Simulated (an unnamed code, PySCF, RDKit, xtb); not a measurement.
# CH3BClSn+: a search for the lowest isomer

Given the formula CH3BClSn+ (charge +1) and nothing else, which arrangement of the atoms is the most stable in the gas at 298.15 K, and what are its properties?

Plan: many cheap relaxations first (GFN2-xTB), then density-functional screening, relaxation at r2SCAN-D4/def2-SVP, vibrations and a final energy. The numbers are computed, not measured.

3 further runs of the same task are left out: 3 set aside as unsound or not needed.

## 1. Candidates

All bonding patterns within simple valence rules are listed by program: one Lewis structure each, at most two rings and one unusual centre or charged pair. O–O, O–halogen and N–halogen bonds and N–N–N chains are not drawn. That gives 74 candidates.

c009 Cl[B@@H-]1[CH+][SnH+]1; c032 Cl/[C+]=[B]\[SnH3]; c037 [CH+]=[B-](Cl)[SnH2+]; c046 B[C](Cl)=[SnH+]; c054 [CH3]/[Sn+]=[B]/Cl; c062 [BH2][Sn](=[CH+])[Cl]; c086 [BH+][C@H](Cl)[SnH] (triplet); c114 Cl/B=[CH]/[SnH2+]; c120 [BH2]/[Sn+]=[CH]/Cl; c123 B=[C](Cl)[SnH2+]; c124 [CH2+][BH][Sn][Cl]; c156 B/[C+]=[SnH]/[Cl]; c170 [CH+]=[SnH][BH]Cl; c193 Cl[CH+][BH][SnH]; c218 [BH+]/[SnH]=[CH]/Cl; c226 [CH2+][B](Cl)[SnH]; c234 Cl/B=[CH]\[SnH2+]; c281 Cl[C@@H]1[BH][SnH+]1; c295 Cl[B+][CH2][SnH]; c318 Cl[B]1[CH+][SnH2]1; c321 Cl[CH+][BH][SnH] (triplet); c324 ClB[CH]=[SnH+]; c325 [BH3-]/[Sn+]=[C+]/Cl; c337 [B+]=[SnH][CH2]Cl; c340 ClC[B]=[SnH+]; c341 Cl/B=[C+]\[SnH3]; c353 [Cl][Sn@@H]1[B+][CH2]1; c355 [BH+][Sn](=[CH2])[Cl]; c360 B/[CH]=[Sn+]/[Cl]; c369 [BH2]/[SnH]=[C+]\Cl; c375 Cl/B=[C+]/[SnH3]; c385 [Cl][Sn@@H]1[BH][CH+]1; c434 Cl/[C+]=[B]/[SnH3]; c449 [CH+]=[Sn+][BH2-]Cl; c482 [Cl][Sn+]1[BH2-][CH+]1; c492 [Cl][Sn+]1[BH][CH2]1; c496 [CH2]=[Sn+][BH]Cl; c500 Cl/C=[B]/[SnH2+]; c506 [CH+]=[BH-][SnH+][Cl]; c532 C=[B][SnH+][Cl]; and 34 more.

Candidates are built by distance geometry, with a force field where one applies, in up to four conformers (letters a to d). 10 starts with atoms placed at random are added, to find patterns that the rules miss.

## 2. Search with GFN2-xTB

All 91 starts are relaxed the same way. One of them, c032a (enumerated, embedded by distance geometry and UFF), in full:

The input, start.xyz:

```xyz
7
c032a
C     -1.437531    -0.617109     0.569762
B     -0.937087    -0.998638     0.198296
Cl    -2.404187    -0.281834     1.895238
Sn    -0.033951    -1.202246    -1.286960
H     -0.223908    -0.006144    -2.531428
H      1.641890    -1.278987    -0.758636
H     -0.488109    -2.816586    -1.912229
```

Run with:

```bash
$ xtb start.xyz --gfn 2 --opt --chrg 1
```

Log, shortened:

```text
* xtb version 6.7.1
[...]
          :  # basis functions                  31          :
[...]
          :  # electrons                        20          :
[...]
          :  Hamiltonian                  GFN2-xTB          :
[...]
          :  net charge                          1          :
          :  unpaired electrons                  0          :
[...]
   *** convergence criteria satisfied after 25 iterations ***
[...]
   *** GEOMETRY OPTIMIZATION CONVERGED AFTER 43 ITERATIONS ***
[...]
   *** convergence criteria satisfied after 3 iterations ***
[...]
         ::                     SUMMARY                     ::
         :::::::::::::::::::::::::::::::::::::::::::::::::::::
         :: total energy             -10.925416750989 Eh    ::
         :: gradient norm              0.000570533241 Eh/a0 ::
         :: HOMO-LUMO gap              0.000595070460 eV    ::
         ::.................................................::
         :: SCC energy               -11.008678652574 Eh    ::
         :: -> isotropic ES            0.109839002276 Eh    ::
         :: -> anisotropic ES         -0.011216814663 Eh    ::
         :: -> anisotropic XC         -0.004857161993 Eh    ::
         :: -> dispersion             -0.003468768416 Eh    ::
         :: repulsion energy           0.083261901585 Eh    ::
         :: add. restraining           0.000000000000 Eh    ::
         :: total charge               1.000000000040 e     ::
         :::::::::::::::::::::::::::::::::::::::::::::::::::::
[...]
        10        1.0058           -0.5898948             -16.0519 (HOMO)
        11        0.9942           -0.5898729             -16.0513 (LUMO)
[...]
          | TOTAL ENERGY              -10.925416750989 Eh   |
          | GRADIENT NORM               0.000570533241 Eh/α |
          | HOMO-LUMO GAP               0.000595070460 eV   |
           -------------------------------------------------
[...]
```

## 3. Distinct minima at GFN2-xTB

87 of the 91 relaxations converged; 21 ended on a minimum already found. 66 distinct structures remain, the lowest 22 here:

| label | start | SMILES after | spin | energy (kcal/mol) | note |
| --- | --- | --- | --- | --- | --- |
| c170b | drawn | [BH]1[CH2][Sn][Cl]1 ‡ | singlet | 0.0 | bonds changed |
| c492a | drawn and random | [BH][CH2].[Cl][Sn] ‡ | singlet | 4.2 | fell apart |
| c735a | drawn | [BH][CH2].[Cl][Sn] ‡ | singlet | 4.3 | fell apart |
| c721a | drawn | [BH][CH2].[Cl][Sn] ‡ | singlet | 5.2 | fell apart |
| c564a | drawn and random | [BH][CH2].[Cl][Sn] ‡ | singlet | 5.2 | fell apart |
| c124a | drawn | [BH][CH2].[Cl][Sn] ‡ | singlet | 5.4 | fell apart |
| c355a | drawn | [BH][CH2].[Cl][Sn] ‡ | singlet | 5.5 | fell apart |
| c124b | drawn | [BH][CH2].[Cl][Sn] ‡ | singlet | 9.5 | fell apart |
| c942a | drawn | [CH3][B]1[Cl][Sn]1 ‡ | singlet | 19.2 | bonds changed |
| c295a | drawn | Cl[B+][CH2][SnH] | singlet | 24.3 |  |
| c952a | drawn | Cl[B+][CH2][SnH] | singlet | 24.8 | bonds changed |
| c226a | drawn | Cl[B+][CH2][SnH] | singlet | 25.8 | bonds changed |
| c757a | drawn | [B][CH3].[Cl][Sn] ‡ | singlet | 27.6 | fell apart |
| c701a | drawn | [CH2][B][Cl][SnH] ‡ | singlet | 28.2 | bonds changed |
| c335 | random | [BH2][CH]1[Cl][Sn]1 ‡ | singlet | 30.7 |  |
| c911a | drawn | [B][Cl].[CH3][Sn] ‡ | singlet | 37.5 | fell apart |
| c645 | random | [BH][CH][Sn][ClH] ‡ | singlet | 40.0 |  |
| c464 | random | [BH]1[CH2][Cl][Sn]1 ‡ | singlet | 40.9 |  |
| c982a | drawn | [BH][CH][Cl][SnH] ‡ | singlet | 51.1 | bonds changed |
| c324b | drawn | [BH]1[CH][SnH][Cl]1 ‡ | singlet | 56.5 | bonds changed |
| c281a | drawn | [SnH][CH]1[BH][Cl]1 ‡ | singlet | 56.9 | bonds changed |
| c009a | drawn | [BH]1[CH][Cl]1.[SnH] ‡ | singlet | 59.4 | fell apart |

‡ marks the bonded skeleton alone, with all bonds drawn single: no Lewis structure was assigned that passes a check against the bond lengths.

GFN2-xTB has no spin polarisation, so it can't rank spin states and is rough for open shells.

## 4. Screening with a density functional

A choice of the minima (the low ones first, few conformers of a pattern, up to a cap) and the lowest that fell apart get a single point at r2SCAN-D4/def2-SVP on the tight-binding geometry, and one at HF/STO-3G for comparison. The lowest singlets are also tried as triplets at the same geometry (label ending in t). Within 30 kcal/mol but not screened, among others: c226a. The first, c170b:

The input, input.yaml:

```yaml
crystal:
  periodic: [false, false, false]
  atoms:
    - {symbol: C, position_ang: [-0.179869, 0.602590, 0.994251]}
    - {symbol: B, position_ang: [0.654794, -0.557392, 0.456313]}
    - {symbol: Cl, position_ang: [2.252016, 0.034630, -0.114670]}
    - {symbol: Sn, position_ang: [0.772167, 2.035251, -0.595121]}
    - {symbol: H, position_ang: [-1.242242, 0.451684, 1.200002]}
    - {symbol: H, position_ang: [0.257544, 1.192392, 1.820689]}
    - {symbol: H, position_ang: [0.344788, -1.648826, 0.188230]}
basis:
  gaussian:
    orbitals: def2-SVP
total_charge: 1
scf:
  lower_state_search: off
hamiltonian:
  xc: {name: r2SCAN}
  dispersion: d4
magnetization:
  spin_polarized: false
```

Run with:

```bash
$ dft run input.yaml --threads 1 --pin off --max-ram 2610MiB --events-out events.jsonl --progress --plain --runs-dir runs
```

Log, shortened:

```text
Warning: RAYON_NUM_THREADS=1 ignored (pool sized by the plan → 1); use --threads N
Functional definition: r2SCAN
  name "r2SCAN"
[...]
972 factors; their error is unknown
[...]
mean field -20104.83558582 eV, -738.8390802319 hartree, gradient 4.3e-6 eV, S^2 0.000000; 0 other end points of the search recorded, 0 dependent functions left out
reference -20104.83559583 eV, -738.8390805996 hartree; 26, 26 occupied and 61, 61 virtual orbitals, 972 factors
Total energy: -20104.87329364 eV, -738.8404659689 hartree
Checks for a lower state left out: stability, starts, cluster_reference, orbital_swaps, neighbouring_geometries, increment
```

It took 4.8 s on 1 thread of Intel Xeon at 2.50GHz (Skylake/Cascade Lake), shared host.

Relative energies in kcal/mol, each column from its lowest structure that stays in one piece:

| label | SMILES | spin | GFN2-xTB | HF/STO-3G | r2SCAN-D4/def2-SVP |
| --- | --- | --- | --- | --- | --- |
| c170b | [BH]1[CH2][Sn][Cl]1 ‡ | singlet | 0.0 | 0.0 | 0.0 |
| c942a | [CH3][B]1[Cl][Sn]1 ‡ | singlet | 19.2 | 17.3 | 10.2 |
| c492a | [BH][CH2].[Cl][Sn] ‡ | singlet | 4.2 | 41.0 | 24.3 |
| c295a | Cl[B+][CH2][SnH] | singlet | 24.3 | 64.1 | 26.3 |
| c952a | Cl[B+][CH2][SnH] | singlet | 24.8 | 64.3 | 28.2 |
| c942at | [CH3][B]1[Cl][Sn]1 ‡ | triplet | – | – | 36.1 |
| c170bt | [BH]1[CH2][Sn][Cl]1 ‡ | triplet | – | – | 49.4 |
| c701a | [CH2][B][Cl][SnH] ‡ | singlet | 28.2 | 87.5 | 65.6 |
| c295at | Cl[B+][CH2][SnH] | triplet | – | – | 69.4 |

‡ marks the bonded skeleton alone, with all bonds drawn single: no Lewis structure was assigned that passes a check against the bond lengths.

Measured from c170b, GFN2-xTB misplaces c701a by 37 kcal/mol against r2SCAN-D4/def2-SVP, so minima dropped on its energies alone could hide the lowest isomer.

## 5. Refinement at r2SCAN-D4/def2-SVP

3 candidates are relaxed at r2SCAN-D4/def2-SVP (chosen among the lowest in one piece). The first, c170b:

Edit input.yaml of step 4 so:

```diff
@@ -11,11 +11,6 @@
 basis:
-  gaussian:
-    orbitals: def2-SVP
+  gaussian: {orbitals: def2-SVP}
 total_charge: 1
-scf:
-  lower_state_search: off
-hamiltonian:
-  xc: {name: r2SCAN}
-  dispersion: d4
-magnetization:
-  spin_polarized: false
+hamiltonian: {xc: {name: r2SCAN}, dispersion: d4}
+scf: {lower_state_search: off}
+relax: {f_tol: 0.003}
```

Run with:

```bash
$ dft run input.yaml --threads 1 --pin off --max-ram 2610MiB --events-out events.jsonl --progress --plain --runs-dir runs
```

Log, shortened:

```text
Warning: RAYON_NUM_THREADS=1 ignored (pool sized by the plan → 1); use --threads N
[...]
[... 2 set-up lines as earlier in the session ...]
[...]
972 factors; their error is unknown
[...]
mean field -20104.83558572 eV, -738.8390802280 hartree, gradient 5.2e-6 eV, S^2 0.000000; 0 other end points of the search recorded, 0 dependent functions left out
[...]
reference -20104.83559572 eV, -738.8390805958 hartree; 26, 26 occupied and 61, 61 virtual orbitals, 972 factors
[...]
Atom 3 at     0.647309     2.011519    -0.576323 Å, force    -0.000526    -0.000147     0.000376 eV/Å
Atom 4 at    -1.252123     0.517950     1.174617 Å, force    -0.000913     0.000246     0.000578 eV/Å
Atom 5 at     0.323630     1.175862     1.808835 Å, force     0.000198    -0.000396     0.000113 eV/Å
Atom 6 at     0.350115    -1.664250     0.136616 Å, force    -0.000710    -0.002567    -0.000482 eV/Å
Dipole moment:    -0.329289     0.226858     0.069966 e Å
Checks for a lower state left out: stability, starts, cluster_reference, orbital_swaps, neighbouring_geometries, increment
```

Wall time 69 s (1 thread of Intel Xeon at 2.50GHz (Skylake/Cascade Lake), shared host).

Energy change by step (eV): 0.0000, -0.1420, -0.1555, -0.1727, -0.1748, -0.1732, -0.1764, -0.1769, -0.1770, -0.1770, -0.1770, -0.1770.

After the run. Bond lengths: C1–B2 1.511 Å, B2–Cl3 1.870 Å, C1–Sn4 2.250 Å, Cl3–Sn4 2.671 Å, C1–H5 1.098 Å, C1–H6 1.112 Å, B2–H7 1.194 Å. Some angles: C1–B2–Cl3 110.4°, B2–C1–Sn4 93.0°, B2–Cl3–Sn4 72.9°, C1–Sn4–Cl3 68.3°, C1–B2–H7 133.7°, Cl3–B2–H7 114.3°, B2–C1–H5 120.7°, B2–C1–H6 113.6°, Sn4–C1–H5 122.3°, Sn4–C1–H6 92.2°.

## 6. After refinement

| label | spin | r2SCAN-D4/def2-SVP (kcal/mol) | r2SCAN-D4/def2-SVP, relaxed (kcal/mol) | time |
| --- | --- | --- | --- | --- |
| c170b | singlet | 0.0 | 0.0 | 69 s |
| c942a | singlet | 10.2 | 10.2 | 40 s |
| c295a | singlet | 26.3 | 25.7 | 81 s |

c170b: Bond lengths: C1–B2 1.511 Å, B2–Cl3 1.870 Å, C1–Sn4 2.250 Å, Cl3–Sn4 2.671 Å, C1–H5 1.098 Å, C1–H6 1.112 Å, B2–H7 1.194 Å. Some angles: C1–B2–Cl3 110.4°, B2–C1–Sn4 93.0°, B2–Cl3–Sn4 72.9°, C1–Sn4–Cl3 68.3°, C1–B2–H7 133.7°, Cl3–B2–H7 114.3°, B2–C1–H5 120.7°, B2–C1–H6 113.6°, Sn4–C1–H5 122.3°, Sn4–C1–H6 92.2°.

c942a: Bond lengths: C1–B2 1.524 Å, B2–Cl3 1.839 Å, B2–Sn4 2.324 Å, C1–H5 1.107 Å, C1–H6 1.099 Å, C1–H7 1.107 Å. Angles: C1–B2–Cl3 122.7°, C1–B2–Sn4 157.2°, Cl3–B2–Sn4 80.1°, B2–C1–H5 109.8°, B2–C1–H6 113.9°, B2–C1–H7 109.9°, H5–C1–H6 108.9°, H5–C1–H7 104.9°, H6–C1–H7 109.0°.

c295a: Bond lengths: C1–B2 1.441 Å, B2–Cl3 1.647 Å, C1–Sn4 2.382 Å, C1–H5 1.104 Å, C1–H6 1.104 Å, Sn4–H7 1.786 Å. Angles: C1–B2–Cl3 178.8°, B2–C1–Sn4 102.3°, B2–C1–H5 116.0°, B2–C1–H6 116.0°, Sn4–C1–H5 105.4°, Sn4–C1–H6 105.5°, C1–Sn4–H7 88.4°, H5–C1–H6 110.1°.

## 7. Are they minima? Harmonic frequencies

The lowest few in one piece go on as finalists. Harmonic vibrations at r2SCAN-D4/def2-SVP test each finalist and give the zero-point energy and the thermal terms. The first, c170b:

The input, input.yaml:

```yaml
crystal:
  periodic: [false, false, false]
  atoms:
    - {symbol: C, position_ang: [-0.174674, 0.617841, 0.986519]}
    - {symbol: B, position_ang: [0.631371, -0.554613, 0.476964]}
    - {symbol: Cl, position_ang: [2.333570, 0.006020, -0.057535]}
    - {symbol: Sn, position_ang: [0.647309, 2.011519, -0.576323]}
    - {symbol: H, position_ang: [-1.252123, 0.517950, 1.174617]}
    - {symbol: H, position_ang: [0.323630, 1.175862, 1.808835]}
    - {symbol: H, position_ang: [0.350115, -1.664250, 0.136616]}
basis:
  gaussian: {orbitals: def2-SVP}
total_charge: 1
hamiltonian: {xc: r2scan, dispersion: d4}
scf: {lower_state_search: "off"}
phonons: {}
```

Run with:

```bash
$ dft run input.yaml --threads 1 --pin off --max-ram 2610MiB --events-out events.jsonl --progress --plain --runs-dir runs
```

Log, shortened:

```text
Warning: RAYON_NUM_THREADS=1 ignored (pool sized by the plan → 1); use --threads N
[... 2 set-up lines as earlier in the session ...]
[...]
972 factors; their error is unknown
[...]
mean field -20105.01262337 eV, -738.8455862417 hartree, gradient 8.1e-6 eV, S^2 0.000000; 0 other end points of the search recorded, 0 dependent functions left out
[...]
reference -20105.01263322 eV, -738.8455866039 hartree; 26, 26 occupied and 61, 61 virtual orbitals, 972 factors
[...]
Atom 5 at     0.323630     1.175862     1.808835 Å, force     0.000176    -0.000397     0.000123 eV/Å
Atom 6 at     0.350115    -1.664250     0.136616 Å, force    -0.000665    -0.002568    -0.000442 eV/Å
Dipole moment:    -0.329292     0.226859     0.069965 e Å
Vibrations: 177.11 215.50 330.85 436.62 575.62 663.56 731.85 872.66 904.81 1021.86 1140.74 1367.42 2742.81 3006.28 3176.12 cm⁻¹, zero-point energy 1.076419 eV
Checks for a lower state left out: stability, starts, cluster_reference, orbital_swaps, neighbouring_geometries, increment
```

Run time: 3.2 min. Hardware: 1 thread of Intel Xeon at 2.50GHz (Skylake/Cascade Lake), shared host.

## 8. c942a is a saddle point: moving off it

The lowest mode of c942a is imaginary, 70i cm⁻¹. The structure is pushed 0.25 Å along it and relaxed again.

The input, input.yaml:

```yaml
basis:
  gaussian: {orbitals: def2-SVP}
crystal:
  periodic: [false, false, false]
  atoms:
    - {symbol: C, position_ang: [0.667052, 0.428210, -2.394876]}
    - {symbol: B, position_ang: [1.126493, -0.957606, -1.955258]}
    - {symbol: Cl, position_ang: [1.560467, -2.291430, -3.140178]}
    - {symbol: Sn, position_ang: [1.636552, -2.662726, -0.456534]}
    - {symbol: H, position_ang: [-0.369526, 0.312279, -2.837405]}
    - {symbol: H, position_ang: [0.616059, 1.174057, -1.555384]}
    - {symbol: H, position_ang: [1.315710, 0.830280, -3.243742]}
total_charge: 1
hamiltonian: {xc: {name: r2SCAN}, dispersion: d4}
scf: {lower_state_search: off}
relax: {f_tol: 0.003}
```

Run with:

```bash
$ dft run input.yaml --threads 1 --pin off --max-ram 2610MiB --events-out events.jsonl --progress --plain --runs-dir runs
```

Log, shortened:

```text
Warning: RAYON_NUM_THREADS=1 ignored (pool sized by the plan → 1); use --threads N
[...]
[... 2 set-up lines as earlier in the session ...]
[...]
972 factors; their error is unknown
[...]
mean field -20104.53126445 eV, -738.8278966276 hartree, gradient 5.6e-6 eV, S^2 0.000000; 0 other end points of the search recorded, 0 dependent functions left out
[...]
reference -20104.53127437 eV, -738.8278969923 hartree; 26, 26 occupied and 61, 61 virtual orbitals, 972 factors
[...]
Atom 3 at     1.498856    -2.693749    -0.468288 Å, force     0.000088    -0.000113     0.000130 eV/Å
Atom 4 at    -0.392067     0.320070    -2.687172 Å, force    -0.000449     0.000048     0.000001 eV/Å
Atom 5 at     0.712840     1.178985    -1.608424 Å, force     0.000090     0.000105     0.000397 eV/Å
Atom 6 at     1.191537     0.802269    -3.313754 Å, force     0.000213     0.000262    -0.000169 eV/Å
Dipole moment:    -0.160533     0.270464     0.213187 e Å
Checks for a lower state left out: stability, starts, cluster_reference, orbital_swaps, neighbouring_geometries, increment
```

It took 1.7 min on 1 thread of Intel Xeon at 2.50GHz (Skylake/Cascade Lake), shared host.

The energy changes by -0.07 kcal/mol.

## 9. Zero-point energy and free-energy terms

At 298.15 K and 1 atm, ideal gas, rigid rotor and harmonic oscillator:

| label | SMILES | spin | point group | lowest mode (cm⁻¹) | zero-point (kcal/mol) | G − E (kcal/mol) |
| --- | --- | --- | --- | --- | --- | --- |
| c170b | [BH]1[CH2][Sn][Cl]1 ‡ | singlet | C1 | 177 | 24.8 | 5.4 |
| c942a | [CH3][B]1[Cl][Sn]1 ‡ | singlet | C1 | 77 | 25.4 | 5.0 |
| c295a | Cl[B+][CH2][SnH] | singlet | Cs | 77 | 21.9 | 1.6 |

Chiral structures get −RT ln 2 for their mirror image.

‡ marks the bonded skeleton alone, with all bonds drawn single: no Lewis structure was assigned that passes a check against the bond lengths.

## 10. Energies at the top level

Each finalist gets a single point at CCSD(T)/def2-SVP + MP2/def2-TZVPP - MP2/def2-SVP.

c170b, CCSD(T)/def2-SVP:

The input, input.yaml:

```yaml
crystal:
  periodic: [false, false, false]
  atoms:
    - {symbol: C, position_ang: [-0.174674, 0.617841, 0.986519]}
    - {symbol: B, position_ang: [0.631371, -0.554613, 0.476964]}
    - {symbol: Cl, position_ang: [2.333570, 0.006020, -0.057535]}
    - {symbol: Sn, position_ang: [0.647309, 2.011519, -0.576323]}
    - {symbol: H, position_ang: [-1.252123, 0.517950, 1.174617]}
    - {symbol: H, position_ang: [0.323630, 1.175862, 1.808835]}
    - {symbol: H, position_ang: [0.350115, -1.664250, 0.136616]}
basis:
  gaussian: {orbitals: def2-SVP}
total_charge: 1
correlation: {method: ccsd_t, frozen_orbitals: {B: 1, Cl: 5, C: 1, Sn: 4, H: 0}}
```

Run with:

```bash
$ dft run input.yaml --threads 1 --pin off --max-ram 2610MiB --events-out events.jsonl --progress --plain --runs-dir runs
```

Log, shortened:

```text
Warning: RAYON_NUM_THREADS=1 ignored (pool sized by the plan → 1); use --threads N
Functional definition: HF
  name "HF"
[...]
947 factors; integrals over basis functions are off by at most 1.2e-3 eV
[...]
mean field -20047.96739266 eV, -736.7492126799 hartree, gradient 8.5e-6 eV, S^2 0.000000; 0 other end points of the search recorded, 0 dependent functions left out
11 core orbitals not correlated: weight in the atoms' cores, before any rotation towards them, 1.000 or more for the frozen orbitals, at most 0.000 for the correlated occupied ones
reference -20047.96739266 eV, -736.7492126799 hartree; 15, 15 occupied and 61, 61 virtual orbitals, 947 factors
second order -11.69542125 eV of doubles, -0.00000000 eV of singles
cycle   1  -12.44025192 eV  change   -7.4e-1 eV  update   9.4e-2
[...]
cycle   9  -12.88027535 eV  change   -1.8e-6 eV  update   3.6e-5
perturbative correction -0.44403964 eV, -0.0163181556 hartree
Total energy: -20061.29170764 eV, -737.2388722240 hartree
```

Run time: 14 s. Hardware: 1 thread of Intel Xeon at 2.50GHz (Skylake/Cascade Lake), shared host.

## 11. c170b at MP2/def2-TZVPP

Edit input.yaml of step 10 so:

```diff
@@ -11,4 +11,4 @@
 basis:
-  gaussian: {orbitals: def2-SVP}
+  gaussian: {orbitals: def2-TZVPP}
 total_charge: 1
-correlation: {method: ccsd_t, frozen_orbitals: {B: 1, Cl: 5, C: 1, Sn: 4, H: 0}}
+correlation: {method: mp2, frozen_orbitals: {B: 1, Cl: 5, C: 1, Sn: 4, H: 0}}
```

Run with:

```bash
$ dft run input.yaml --threads 1 --pin off --max-ram 2610MiB --events-out events.jsonl --progress --plain --runs-dir runs
```

Log, shortened:

```text
Warning: RAYON_NUM_THREADS=1 ignored (pool sized by the plan → 1); use --threads N
[... 2 set-up lines as earlier in the session ...]
[...]
1339 factors; integrals over basis functions are off by at most 1.1e-3 eV
[...]
mean field -20054.35264191 eV, -736.9838662618 hartree, gradient 2.3e-6 eV, S^2 0.000000; 0 other end points of the search recorded, 0 dependent functions left out
11 core orbitals not correlated: weight in the atoms' cores, before any rotation towards them, 1.000 or more for the frozen orbitals, at most 0.000 for the correlated occupied ones
reference -20054.35264191 eV, -736.9838662618 hartree; 15, 15 occupied and 170, 170 virtual orbitals, 1339 factors
second order -20.27982040 eV of doubles, -0.00000000 eV of singles
Total energy: -20074.63246231 eV, -737.7291359153 hartree
```

It took 16 s on 1 thread of Intel Xeon at 2.50GHz (Skylake/Cascade Lake), shared host.

[end of part 1 of 2]
